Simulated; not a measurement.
# AlTlP2: the cost of one run

Method: DFT LDA, scalar-relativistic, plane waves, PAW.

### Step 1. The system as given

Symmetry: P3m1, No. 156, trigonal system. The conventional cell has a = 3.119 Å, b = 3.119 Å, c = 5.052 Å, α = 90.00°, β = 90.00°, γ = 120.00°. Around Al (site symmetry 3m) lie 4 N at 1.88 to 1.89 Å. Ga (site symmetry 3m) is surrounded by 4 N at 1.92 to 1.94 Å. Around N (site symmetry 3m) lie 3 Al at 1.89 Å and 1 Ga at 1.94 Å. N (site symmetry 3m) has 1 Al at 1.88 Å and 3 Ga at 1.92 Å as nearest neighbours.

Structure file:

```cif
data_structure
_symmetry_space_group_name_H-M 'P 1'
_symmetry_Int_Tables_number 1
_cell_length_a 3.1194
_cell_length_b 3.1194
_cell_length_c 5.0521
_cell_angle_alpha 90.000
_cell_angle_beta 90.000
_cell_angle_gamma 120.000
_cell_volume 42.57
loop_
_atom_site_label
_atom_site_type_symbol
_atom_site_fract_x
_atom_site_fract_y
_atom_site_fract_z
_atom_site_occupancy
Al1 Al 0.00000 0.00000 0.99952 1
Ga1 Ga 0.66667 0.33333 0.49720 1
N1 N 0.66667 0.33333 0.11284 1
N2 N 0.00000 0.00000 0.62684 1
```

It goes back to an entry of the Materials Project, which need not be the stable form.

This cell was relaxed beforehand with the same method: volume 10.64 Å³/atom, gap on the mesh 3.09 eV.

### Step 2. The substitution Ga → Tl, N → P

The start of AlTlP2: fractional positions of relaxed AlGaN2, cell scaled by 1.154, a guess from tabulated radii.

### Step 3. A first look at the start (AlTlP2)

File input.yaml:

```yaml
crystal:
  lattice:
    - [3.5993191145, 0.0, 0.0]
    - [-1.7996595572, 3.1171017895, 0.0]
    - [0.0, 0.0, 5.8293525731]
  atoms:
    - { symbol: Al, position: [0.0, 0.0, 0.9995151811] }
    - { symbol: Tl, position: [0.6666666667, 0.3333333333, 0.4972036879] }
    - { symbol: P, position: [0.6666666667, 0.3333333333, 0.1128430026] }
    - { symbol: P, position: [0.0, 0.0, 0.6268381384] }
basis:
  ecutwfc: 420
kpoints:
  mp_grid: { grid: [6, 6, 4] }
hamiltonian:
  xc: lda
scf:
  occupations: { method: gaussian, width: 0.1 }
output:
  forces: true
  stress: true
  eigenvalues: true
```

The run is started by

```
$ dft run input.yaml --threads 1 --pin off --max-ram 2560MiB --backend cpu --events-out ev --progress --plain --runs-dir out
```

What time and memory should one allow on 1 thread of Oxide Virtual Turin-like (Zen 5), shared host?

About 3.7 s, with a peak of 0.38 GiB.
